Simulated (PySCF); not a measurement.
**HCF2CF2OMe: NMR shifts and electronic excitations in gas and solvents**

Aim: compute the NMR shifts and electronic excitations of HCF2CF2OMe (`COC(F)(F)C(F)F`), and see what a dielectric continuum does where one was used.

Programs: PySCF 2.14.0, with density-fitted response routines of our own. Each step states its level of theory. These are calculated values for one molecule, in the gas phase or a continuum, unless marked as measured. Atoms are numbered from 0 throughout.

## 1. The starting structure

12 atoms, charge 0, multiplicity 1; geometry from: GFN2-xTB. The atoms were then displaced at random by about 0.01 Å, so the start is not that level's minimum.

Bonds of the start (Å): C0–O1 1.42, O1–C2 1.32, C2–F3 1.35, C2–F4 1.37, C2–C5 1.56, C5–F6 1.34, C5–F7 1.36, C0–H8 1.12, C0–H9 1.09, C0–H10 1.08, C5–H11 1.11.

## 2. Geometry optimisation at PBE0-D3(BJ)/def2-SVP

Job settings and geometry (Å):

```
{"job": {"xc": "PBE0", "basis": "def2-SVP", "d3": "d3bj", "grid": 1, "shake": 0.01, "kind": "geom"}, "charge": 0, "multiplicity": 1}
C     -1.898110     0.111210     0.114790
O     -0.568240     0.603490     0.058530
C      0.356790    -0.333350     0.154700
F      0.280930    -1.309740    -0.768660
F      0.306170    -1.002830     1.348560
C      1.766130     0.338040     0.065340
F      1.895960     0.982280    -1.100340
F      2.754740    -0.588110     0.108730
H     -2.530660     1.036020     0.045530
H     -2.111300    -0.369420     1.069830
H     -2.126210    -0.542400    -0.713190
H      1.913490     1.046550     0.901300
```

Run with:

```sh
> OMP_NUM_THREADS=1 python probes_run.py task.json out
```

One launch serves the whole session: the jobs run in the order shown.

The program printed:

```text
step   0  E = -590.28014595  max force = 0.043630
step   1  E = -590.28157324  max force = 0.017818
step   2  E = -590.28352947  max force = 0.003704
step   3  E = -590.28390696  max force = 0.001726
step   4  E = -590.28395626  max force = 0.000919
step   5  E = -590.28400155  max force = 0.000673
step   6  E = -590.28403362  max force = 0.001173
step   7  E = -590.28406347  max force = 0.001082
step   8  E = -590.28407584  max force = 0.000485
step   9  E = -590.28407803  max force = 0.000400
optimisation converged
```

It took 44 s on 1 thread of Intel Xeon 6975P-C, shared host; peak memory 0.55 GiB.

Step by step:

| step | energy from step 0 (eV) | largest force component (eV/Å) |
| --- | --- | --- |
| 0 | 0.0000 | 2.2435 |
| 1 | -0.0388 | 0.9162 |
| 2 | -0.0921 | 0.1905 |
| 3 | -0.1023 | 0.0888 |
| 4 | -0.1037 | 0.0473 |
| 5 | -0.1049 | 0.0346 |
| 6 | -0.1058 | 0.0603 |
| 7 | -0.1066 | 0.0556 |
| 8 | -0.1069 | 0.0249 |
| 9 | -0.1070 | 0.0206 |

Distances of close pairs at the start and the end, largest changes first:

| bond | before (Å) | after (Å) | change (Å) |
| --- | --- | --- | --- |
| C2–C5 | 1.564 | 1.530 | -0.034 |
| C0–H8 | 1.123 | 1.096 | -0.027 |
| C0–H10 | 1.079 | 1.100 | +0.020 |
| O1–C2 | 1.320 | 1.340 | +0.020 |
| C2–F4 | 1.370 | 1.354 | -0.016 |
| C5–F7 | 1.355 | 1.340 | -0.015 |
| C0–H9 | 1.090 | 1.100 | +0.010 |
| C5–H11 | 1.106 | 1.103 | -0.003 |

The next job starts from the end point, and lists it.

| at the end point | value |
| --- | --- |
| point group (found at 0.08 Å tolerance) | C1 |
| rotational constants (GHz, main isotopes) | 3.361, 1.623, 1.387 |
| dipole moment (D) | 2.62 |

## 3. Nuclear shieldings: PBE0/pcSseg-1 in acetonitrile

Job settings and geometry (Å):

```
{"job": {"kind": "nmr", "xc": "PBE0", "basis": "pcSseg-1", "solvent": "acetonitrile", "pop": true}, "charge": 0, "multiplicity": 1}
C     -1.809196     0.588668     0.149515
O     -0.398076     0.712601     0.057717
C      0.304356    -0.421335     0.184619
F     -0.078104    -1.355083    -0.709820
F      0.132949    -0.980785     1.405880
C      1.788627    -0.098647     0.003633
F      1.995587     0.349161    -1.242293
F      2.505020    -1.215838     0.189813
H     -2.212125     1.604800     0.074212
H     -2.101871     0.146291     1.113380
H     -2.201587    -0.025717    -0.673880
H      2.101081     0.669689     0.730979
```

Level: GIAO PBE0/pcSseg-1 NMR shielding, non-relativistic, IEF-PCM acetonitrile.

The program printed:

```text
coarse grid: 11168 points
cycle   1  E = -590.4246443834  dE =  1.297e+00  |g| = 1.047e+00  |ddm| = 2.907e+00
cycle   2  E = -590.2380123886  dE =  1.866e-01  |g| = 1.540e+00  |ddm| = 1.224e+00
cycle   3  E = -590.6016751998  dE = -3.637e-01  |g| = 4.654e-02  |ddm| = 7.522e-01
cycle   4  E = -590.6019544290  dE = -2.792e-04  |g| = 2.203e-02  |ddm| = 3.744e-02
cycle   5  E = -590.6020105699  dE = -5.614e-05  |g| = 9.827e-03  |ddm| = 1.657e-02
cycle   6  E = -590.6020251447  dE = -1.457e-05  |g| = 1.224e-03  |ddm| = 5.090e-03
cycle   7  E = -590.6020253657  dE = -2.210e-07  |g| = 4.563e-04  |ddm| = 9.313e-04
final grid: 112736 points
cycle   8  E = -590.6853714668  dE = -4.466e-05  |g| = 1.039e-02  |ddm| = 2.084e-02
cycle   9  E = -590.6853567312  dE =  1.474e-05  |g| = 1.427e-02  |ddm| = 1.208e-02
cycle  10  E = -590.6853902595  dE = -3.353e-05  |g| = 8.089e-04  |ddm| = 6.942e-03
cycle  11  E = -590.6853903859  dE = -1.263e-07  |g| = 2.555e-04  |ddm| = 6.683e-04
cycle  12  E = -590.6853903968  dE = -1.096e-08  |g| = 9.289e-05  |ddm| = 1.861e-04
cycle  13  E = -590.6853903979  dE = -1.107e-09  |g| = 1.938e-05  |ddm| = 4.845e-05
cycle  14  E = -590.6853903980  dE = -6.526e-11  |g| = 5.054e-06  |ddm| = 1.424e-05
converged SCF energy = -590.6853903980

GIAO shielding tensors (ppm)
atom      isotropic    diamagn.    paramagn.     s11        s22        s33       span
  0 C      134.889     244.303    -109.414    106.470    112.693    185.504     79.033
  1 O      252.731     399.751    -147.020    188.828    261.568    307.797    118.969
  2 C       62.690     242.276    -179.586     44.193     70.763     73.113     28.920
  3 F      304.990     475.767    -170.777    200.743    333.593    380.634    179.891
  4 F      291.625     474.939    -183.314    183.306    315.146    376.422    193.116
  5 C       71.677     238.966    -167.289     56.442     76.043     82.546     26.104
  6 F      334.664     471.331    -136.667    231.926    354.710    417.356    185.430
  7 F      338.254     468.110    -129.856    235.703    359.029    420.031    184.328
  8 H       27.433      27.592      -0.159     23.350     25.187     33.761     10.411
  9 H       27.406      28.135      -0.729     22.747     25.710     33.760     11.014
 10 H       27.407      28.515      -1.108     22.665     25.791     33.766     11.102
 11 H       25.472      26.427      -0.955     23.462     24.345     28.608      5.146
```

It took 13 s on 1 thread of Intel Xeon 6975P-C, shared host; peak memory 0.82 GiB.

Shifts follow as δ = σ(reference) − σ, with reference shieldings (ppm) from runs at the same level and on the same kind of geometry: 1H TMS 31.24, 13C TMS 185.5, 19F CFCl3 180.5, 17O H2O 343.0. The references are single molecules in the same continuum, so shifts against H2O, NH3, PH3, H3PO4 or CFCl3 are not on the usual liquid scales and can be off by tens of ppm. Atoms listed in one row are averaged.

| atoms | environment | σ (ppm) | δ (ppm) |
| --- | --- | --- | --- |
| C2 | fully substituted sp3 carbon bonded to 2 F and O | 62.7 | 122.8 |
| C5 | sp3 CH bonded to 2 F | 71.7 | 113.8 |
| C0 | methyl carbon bonded to O | 134.9 | 50.6 |
| H11 | hydrogen on an sp3 CH bonded to 2 F | 25.47 | 5.77 |
| H8, H9, H10 | hydrogen on a methyl carbon bonded to O | 27.42 | 3.82 |
| O1 | ether oxygen | 252.7 | 90.3 |
| F3, F4 | fluorine of a CF2 group | 298.3 | -117.8 |
| F6, F7 | fluorine of a CF2 group | 336.5 | -155.9 |

Charges from the same density, by scheme (e):

| atoms | Mulliken | IAO | Hirshfeld | ESP fit |
| --- | --- | --- | --- | --- |
| C0 | -0.06 | -0.22 | -0.03 | -0.15 |
| O1 | -0.51 | -0.37 | -0.14 | -0.33 |
| C2 | 0.67 | 0.69 | 0.22 | 0.43 |
| F3, F4 | -0.30 | -0.30 | -0.10 | -0.18 |
| C5 | 0.52 | 0.42 | 0.13 | 0.24 |
| F6, F7 | -0.30 | -0.29 | -0.10 | -0.19 |

Mayer bond orders: C0–O1 0.85, O1–C2 1.08, C2–F3 0.95, C2–F4 0.94, C2–C5 0.92, C5–F6 0.98, C5–F7 0.97.

## 4. Shielding tensors: PBE0/pcSseg-1 in chloroform

Same as in step 3 but for these lines:

```diff
@@ -1,2 +1,2 @@
-{"job": {"kind": "nmr", "xc": "PBE0", "basis": "pcSseg-1", "solvent": "acetonitrile", "pop": true}, "charge": 0, "multiplicity": 1}
+{"job": {"kind": "nmr", "xc": "PBE0", "basis": "pcSseg-1", "solvent": "chloroform", "pop": false}, "charge": 0, "multiplicity": 1}
 C     -1.809196     0.588668     0.149515
```

Method: GIAO PBE0/pcSseg-1 NMR shielding, non-relativistic, IEF-PCM chloroform.

The program printed:

```text
coarse grid: 11168 points
cycle   1  E = -590.4218172455  dE =  1.299e+00  |g| = 1.050e+00  |ddm| = 2.907e+00
cycle   2  E = -590.2309285276  dE =  1.909e-01  |g| = 1.551e+00  |ddm| = 1.235e+00
cycle   3  E = -590.5997735109  dE = -3.688e-01  |g| = 4.783e-02  |ddm| = 7.608e-01
cycle   4  E = -590.6000576719  dE = -2.842e-04  |g| = 2.413e-02  |ddm| = 3.975e-02
cycle   5  E = -590.6001277234  dE = -7.005e-05  |g| = 1.018e-02  |ddm| = 1.795e-02
cycle   6  E = -590.6001435214  dE = -1.580e-05  |g| = 1.324e-03  |ddm| = 5.307e-03
cycle   7  E = -590.6001437686  dE = -2.471e-07  |g| = 4.833e-04  |ddm| = 9.763e-04
final grid: 112736 points
cycle   8  E = -590.6834952045  dE = -4.461e-05  |g| = 1.040e-02  |ddm| = 2.083e-02
cycle   9  E = -590.6834802709  dE =  1.493e-05  |g| = 1.431e-02  |ddm| = 1.212e-02
cycle  10  E = -590.6835140188  dE = -3.375e-05  |g| = 8.195e-04  |ddm| = 6.996e-03
cycle  11  E = -590.6835141484  dE = -1.297e-07  |g| = 2.614e-04  |ddm| = 6.870e-04
cycle  12  E = -590.6835141598  dE = -1.138e-08  |g| = 9.563e-05  |ddm| = 1.908e-04
cycle  13  E = -590.6835141610  dE = -1.174e-09  |g| = 1.994e-05  |ddm| = 5.021e-05
cycle  14  E = -590.6835141610  dE = -6.617e-11  |g| = 5.171e-06  |ddm| = 1.487e-05
converged SCF energy = -590.6835141610

GIAO shielding tensors (ppm)
atom      isotropic    diamagn.    paramagn.     s11        s22        s33       span
  0 C      135.001     244.234    -109.233    106.851    112.940    185.212     78.361
  1 O      252.738     399.594    -146.856    189.177    261.359    307.678    118.501
  2 C       62.766     242.272    -179.506     44.441     70.652     73.204     28.762
  3 F      304.111     475.634    -171.523    199.807    332.601    379.927    180.119
  4 F      291.364     474.877    -183.513    183.160    314.775    376.157    192.997
  5 C       71.774     238.945    -167.172     56.168     76.376     82.776     26.608
  6 F      333.060     471.187    -138.127    230.460    353.729    414.992    184.532
  7 F      336.631     467.957    -131.326    234.186    358.078    417.629    183.443
  8 H       27.502      27.664      -0.162     23.422     25.276     33.810     10.388
  9 H       27.453      28.192      -0.740     22.791     25.775     33.792     11.001
 10 H       27.433      28.549      -1.116     22.692     25.836     33.773     11.081
 11 H       25.583      26.582      -1.000     23.587     24.480     28.681      5.095
```

It took 11 s on 1 thread of Intel Xeon 6975P-C, shared host; peak memory 0.83 GiB.

This run: δ C2 122.4, C5 113.4, C0 50.2, O1 88.2, H11 5.66, H8 3.78 ppm (means over like atoms).

## 5. Shielding tensors: WP04/pcSseg-1 in chloroform

Same as in step 4 but for these lines:

```diff
@@ -1,2 +1,2 @@
-{"job": {"kind": "nmr", "xc": "PBE0", "basis": "pcSseg-1", "solvent": "chloroform", "pop": false}, "charge": 0, "multiplicity": 1}
+{"job": {"kind": "nmr", "xc": "WP04", "basis": "pcSseg-1", "solvent": "chloroform", "pop": false}, "charge": 0, "multiplicity": 1}
 C     -1.809196     0.588668     0.149515
```

Level: GIAO WP04/pcSseg-1 NMR shielding, non-relativistic, IEF-PCM chloroform.

The program printed:

```text
coarse grid: 11168 points
cycle   1  E = -601.7523658642  dE =  1.294e+00  |g| = 1.602e+00  |ddm| = 2.952e+00
cycle   2  E = -601.0915051837  dE =  6.609e-01  |g| = 2.624e+00  |ddm| = 1.929e+00
cycle   3  E = -602.1165210693  dE = -1.025e+00  |g| = 1.454e-01  |ddm| = 1.312e+00
cycle   4  E = -602.1203848718  dE = -3.864e-03  |g| = 5.541e-02  |ddm| = 1.353e-01
cycle   5  E = -602.1209134528  dE = -5.286e-04  |g| = 1.920e-02  |ddm| = 4.086e-02
cycle   6  E = -602.1209657828  dE = -5.233e-05  |g| = 4.798e-03  |ddm| = 1.090e-02
cycle   7  E = -602.1209690561  dE = -3.273e-06  |g| = 9.886e-04  |ddm| = 2.687e-03
final grid: 112736 points
cycle   8  E = -602.2345203796  dE = -6.640e-05  |g| = 1.081e-02  |ddm| = 2.687e-02
cycle   9  E = -602.2344961221  dE =  2.426e-05  |g| = 1.650e-02  |ddm| = 1.278e-02
cycle  10  E = -602.2345400152  dE = -4.389e-05  |g| = 9.772e-04  |ddm| = 7.690e-03
cycle  11  E = -602.2345402014  dE = -1.862e-07  |g| = 2.844e-04  |ddm| = 7.638e-04
cycle  12  E = -602.2345402162  dE = -1.482e-08  |g| = 8.860e-05  |ddm| = 1.949e-04
cycle  13  E = -602.2345402172  dE = -9.927e-10  |g| = 3.030e-05  |ddm| = 5.302e-05
converged SCF energy = -602.2345402172

GIAO shielding tensors (ppm)
atom      isotropic    diamagn.    paramagn.     s11        s22        s33       span
  0 C      119.252     244.253    -125.001     91.268     96.410    170.078     78.811
  1 O      232.073     402.175    -170.102    170.779    236.438    289.002    118.223
  2 C       46.235     243.875    -197.640     26.129     54.899     57.678     31.549
  3 F      295.393     478.816    -183.423    188.923    317.901    379.354    190.431
  4 F      284.731     478.021    -193.290    174.874    303.204    376.114    201.239
  5 C       57.284     240.844    -183.560     40.882     61.442     69.527     28.645
  6 F      326.476     474.400    -147.924    222.618    358.613    398.197    175.578
  7 F      329.778     470.922    -141.144    226.625    361.540    401.168    174.543
  8 H       27.896      27.840       0.056     24.148     25.728     33.813      9.665
  9 H       27.759      28.591      -0.831     23.491     26.135     33.653     10.163
 10 H       27.735      29.029      -1.294     23.399     26.180     33.627     10.227
 11 H       25.774      26.923      -1.148     23.976     24.752     28.595      4.619
```

It took 11 s on 1 thread of Intel Xeon 6975P-C, shared host; peak memory 0.83 GiB.

This run: δ C2 126.9, C5 115.8, C0 53.9, O1 92.8, H11 5.77, H8 3.75 ppm (means over like atoms).

## 6. Shielding tensors: wB97X-D/pcSseg-1 in chloroform

Same as in step 5 but for these lines:

```diff
@@ -1,2 +1,2 @@
-{"job": {"kind": "nmr", "xc": "WP04", "basis": "pcSseg-1", "solvent": "chloroform", "pop": false}, "charge": 0, "multiplicity": 1}
+{"job": {"kind": "nmr", "xc": "wB97X-D", "basis": "pcSseg-1", "solvent": "chloroform", "pop": false}, "charge": 0, "multiplicity": 1}
 C     -1.809196     0.588668     0.149515
```

Level: GIAO wB97X-D/pcSseg-1 NMR shielding, non-relativistic, IEF-PCM chloroform.

The program printed:

```text
coarse grid: 11168 points
cycle   1  E = -590.7807410385  dE =  1.439e+00  |g| = 1.175e+00  |ddm| = 2.864e+00
cycle   2  E = -590.7398890411  dE =  4.085e-02  |g| = 1.371e+00  |ddm| = 1.171e+00
cycle   3  E = -591.0166885420  dE = -2.768e-01  |g| = 5.762e-02  |ddm| = 6.074e-01
cycle   4  E = -591.0172053812  dE = -5.168e-04  |g| = 2.480e-02  |ddm| = 4.587e-02
cycle   5  E = -591.0172992731  dE = -9.389e-05  |g| = 9.619e-03  |ddm| = 1.974e-02
cycle   6  E = -591.0173140230  dE = -1.475e-05  |g| = 2.016e-03  |ddm| = 5.797e-03
cycle   7  E = -591.0173149300  dE = -9.070e-07  |g| = 5.240e-04  |ddm| = 2.050e-03
final grid: 112736 points
cycle   8  E = -591.1013207033  dE = -1.596e-04  |g| = 9.221e-03  |ddm| = 3.580e-02
cycle   9  E = -591.1013213391  dE = -6.358e-07  |g| = 9.391e-03  |ddm| = 8.910e-03
cycle  10  E = -591.1013323890  dE = -1.105e-05  |g| = 7.381e-04  |ddm| = 4.001e-03
cycle  11  E = -591.1013324890  dE = -1.001e-07  |g| = 3.456e-04  |ddm| = 8.268e-04
cycle  12  E = -591.1013325121  dE = -2.305e-08  |g| = 7.570e-05  |ddm| = 2.775e-04
cycle  13  E = -591.1013325131  dE = -1.036e-09  |g| = 2.305e-05  |ddm| = 6.602e-05
cycle  14  E = -591.1013325132  dE = -1.371e-10  |g| = 6.554e-06  |ddm| = 3.573e-05
converged SCF energy = -591.1013325132

GIAO shielding tensors (ppm)
atom      isotropic    diamagn.    paramagn.     s11        s22        s33       span
  0 C      134.411     244.107    -109.696    106.689    112.418    184.127     77.437
  1 O      254.675     400.498    -145.823    190.311    263.072    310.643    120.333
  2 C       62.774     242.385    -179.611     44.657     70.577     73.088     28.430
  3 F      305.881     476.078    -170.197    201.722    334.263    381.659    179.936
  4 F      293.448     475.299    -181.852    185.507    316.918    377.918    192.410
  5 C       71.812     239.085    -167.272     56.719     75.940     82.777     26.058
  6 F      336.345     471.562    -135.217    233.910    357.778    417.346    183.436
  7 F      339.912     468.368    -128.456    237.848    361.815    420.074    182.226
  8 H       27.610      27.738      -0.128     23.521     25.393     33.916     10.395
  9 H       27.564      28.365      -0.801     22.921     25.909     33.863     10.942
 10 H       27.546      28.724      -1.178     22.827     25.963     33.848     11.020
 11 H       25.697      26.729      -1.031     23.703     24.587     28.802      5.099
```

It took 14 s on 1 thread of Intel Xeon 6975P-C, shared host; peak memory 0.79 GiB.

Key values: δ C2 122.5, C5 113.5, C0 50.9, O1 84.9, H11 5.66, H8 3.79 ppm (means over like atoms).

## 7. Excited states and response: CAM-B3LYP/def2-SVPD

Same as in step 6 but for these lines:

```diff
@@ -1,2 +1,2 @@
-{"job": {"kind": "nmr", "xc": "wB97X-D", "basis": "pcSseg-1", "solvent": "chloroform", "pop": false}, "charge": 0, "multiplicity": 1}
+{"job": {"kind": "uv", "xc": "CAM-B3LYP", "basis": "def2-SVPD", "dynamic": true, "nstates": 6, "ntriplets": 0}, "charge": 0, "multiplicity": 1}
 C     -1.809196     0.588668     0.149515
```

Level: TDDFT CAM-B3LYP/def2-SVPD, vertical, gas phase, core orbitals frozen in the response.

The program printed:

```text
coarse grid: 11168 points
cycle   1  E = -590.4376788225  dE =  1.373e+00  |g| = 1.099e+00  |ddm| = 4.284e+00
cycle   2  E = -590.3411563305  dE =  9.652e-02  |g| = 1.403e+00  |ddm| = 2.317e+00
cycle   3  E = -590.6530520367  dE = -3.119e-01  |g| = 6.260e-02  |ddm| = 1.269e+00
cycle   4  E = -590.6535994670  dE = -5.474e-04  |g| = 2.978e-02  |ddm| = 1.008e-01
cycle   5  E = -590.6537335352  dE = -1.341e-04  |g| = 1.088e-02  |ddm| = 3.524e-02
cycle   6  E = -590.6537531001  dE = -1.956e-05  |g| = 2.254e-03  |ddm| = 1.177e-02
cycle   7  E = -590.6537541597  dE = -1.060e-06  |g| = 5.962e-04  |ddm| = 3.023e-03
final grid: 112736 points
cycle   8  E = -590.7413277130  dE = -3.388e-05  |g| = 5.171e-03  |ddm| = 5.478e-02
cycle   9  E = -590.7413264338  dE =  1.279e-06  |g| = 6.096e-03  |ddm| = 9.420e-03
cycle  10  E = -590.7413321699  dE = -5.736e-06  |g| = 3.116e-04  |ddm| = 4.464e-03
cycle  11  E = -590.7413321852  dE = -1.529e-08  |g| = 1.785e-04  |ddm| = 5.977e-04
cycle  12  E = -590.7413321919  dE = -6.748e-09  |g| = 2.941e-05  |ddm| = 2.247e-04
cycle  13  E = -590.7413321920  dE = -1.351e-10  |g| = 1.370e-05  |ddm| = 4.386e-05
converged SCF energy = -590.7413321920

Static polarisability (au): isotropic 45.878, principal 42.190 43.363 52.079

Singlet excitations
state   eV       nm        f      main configurations
  1   8.9561    138.4   0.00870   H->L 0.91
  2   9.5268    130.1   0.01545   H->L+1 0.44, H->L+2 0.19, H->L+3 0.15
  3   9.7930    126.6   0.02576   H-1->L 0.53, H-1->L+1 0.31
  4  10.0577    123.3   0.03291   H-2->L 0.41, H->L+3 0.24, H->L+2 0.09
  5  10.1769    121.8   0.02843   H->L+1 0.34, H-2->L 0.16, H->L+3 0.13
  6  10.1859    121.7   0.03528   H->L+2 0.43, H-2->L 0.23, H->L+3 0.12
```

Wall time 29 s (1 thread of Intel Xeon 6975P-C, shared host); peak memory 0.94 GiB.

Frontier orbitals and where they lie:

| orbital | eV | atoms |
| --- | --- | --- |
| HOMO−3 | -13.55 | F6 33 %, F4 20 %, F7 14 % |
| HOMO−2 | -12.20 | O1 40 %, C0 20 %, H8 10 % |
| HOMO−1 | -11.73 | C5 19 %, F6 18 %, F7 17 % |
| HOMO | -10.98 | O1 56 %, C0 16 %, H10 7 % |
| LUMO | 1.13 | C0 26 %, C5 10 %, O1 9 % |
| LUMO+1 | 1.67 | C5 18 %, H11 16 %, C0 10 % |
| LUMO+2 | 2.16 | O1 21 %, F4 18 %, F7 13 % |

With each of the 6 states as a Gaussian band of 0.4 eV half-width at 1/e, the curve within the window shown has maxima at 123 nm (ε 4,500) L/(mol cm). Beyond the last state computed it falls off for lack of states. The curve at chosen wavelengths:

nm, ε (L/mol/cm) and a bar:
```
      118       1925 #############
      119       2684 ##################
      120       3421 #######################
      122       4372 #############################
      123       4457 ##############################
      124       4293 #############################
      125       3944 ###########################
      126       3490 #######################
      128       2525 #################
      129       2092 ##############
      130       1713 ###########
      131       1392 #########
      132       1128 #######
      134        764 #####
      135        650 ####
      136        568 ####
      137        507 ###
      138        457 ###
      140        361 ##
      141        310 ##
      142        257 #
      143        206 #
      144        159 #
      146         85 
      147         59 
      148         39
```

Further results of this job:

| property | computed |
| --- | --- |
| dipole moment (D) | 2.81 |
| polarisability (Å³) | 6.80 |
| HOMO–LUMO gap (eV) | 12.11 |
| −ε(HOMO) (eV) | 10.98 |
| C6 with itself (au) | 1187 |

(Part 1 of 2 ends here.)
